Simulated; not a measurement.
# SiO2: the cost of one run

Computed with an electronic-structure code (DFT PBE+D3(BJ), scalar-relativistic, plane waves, PAW, unless a step's input says otherwise).

## 1. Starting point

Symmetry: R-3m, No. 166, trigonal system. The conventional cell has a = 2.687 Å, b = 2.687 Å, c = 13.724 Å, α = 90.00°, β = 90.00°, γ = 120.00°. Si (site symmetry -3m) is surrounded by 6 O at 1.80 Å. Around O (site symmetry 3m) lie 3 Si at 1.80 Å.

Structure file:

```
CELL_PARAMETERS angstrom
1.34370 0.77579 4.57474
-1.34370 0.77579 4.57474
0.00000 -1.55157 4.57474
ATOMIC_POSITIONS crystal
Si 0.50000 0.50000 0.50000
O 0.76667 0.76667 0.76667
O 0.23333 0.23333 0.23333
```

It is the end of an earlier relaxation with the same method, from a generated guess; it needn't be the stable form of this composition. At a tolerance of 0.02 Å it has space group R-3m (No. 166); it has 9.54 Å³/atom, an uncorrected energy of -2.54 eV/atom over the elements.

## 2. Electronic structure at the relaxed geometry

The input, input.yaml:

```yaml
crystal:
  lattice:
    - [1.3437016022, 0.7757864817, 4.5747438837]
    - [-1.3437016022, 0.7757864817, 4.5747438837]
    - [0.0, -1.5515729635, 4.5747438837]
  atoms:
    - { symbol: Si, position: [0.5, 0.5, 0.5] }
    - { symbol: O, position: [0.7666702391, 0.7666702391, 0.7666702391] }
    - { symbol: O, position: [0.2333297609, 0.2333297609, 0.2333297609] }
basis:
  ecutwfc: 420
kpoints:
  mp_grid: { grid: [12, 12, 12] }
  band_path:
    path:
      - [[0.0, 0.0, 0.0], [0.5, 0.5, 0.5], [0.81416168, 0.18583832, 0.5]]
      - [[0.5, -0.18583832, 0.18583832], [0.5, 0.0, 0.0], [0.0, 0.0, 0.0], [0.34291916, -0.34291916, 0.0]]
      - [[0.65708084, 0.0, 0.34291916], [0.5, 0.0, 0.5], [0.0, 0.0, 0.0]]
    npoints: 14
hamiltonian:
  xc: pbe
  dispersion: d3bj
scf:
  occupations: { method: gaussian, width: 0.02 }
  n_extra_bands: 7
output:
  forces: true
  stress: true
  eigenvalues: true
  populations: true
  dos: { projected: true, de: 0.02, nscf_kmesh: { grid: [18, 18, 18] } }
  bader: true
  write_density: true
  write_potential: true
  elf: true
  volumetric_format: npy
```

Command:

```bash
$ dft run input.yaml --threads 1 --pin off --max-ram 2560MiB --backend cpu --events-out ev --progress --plain --runs-dir out
```

What time and memory should one allow on 1 thread of Intel Xeon Platinum 8375C at 2.90GHz (Ice Lake), shared host?

About 40 s, with a peak of 0.44 GiB.
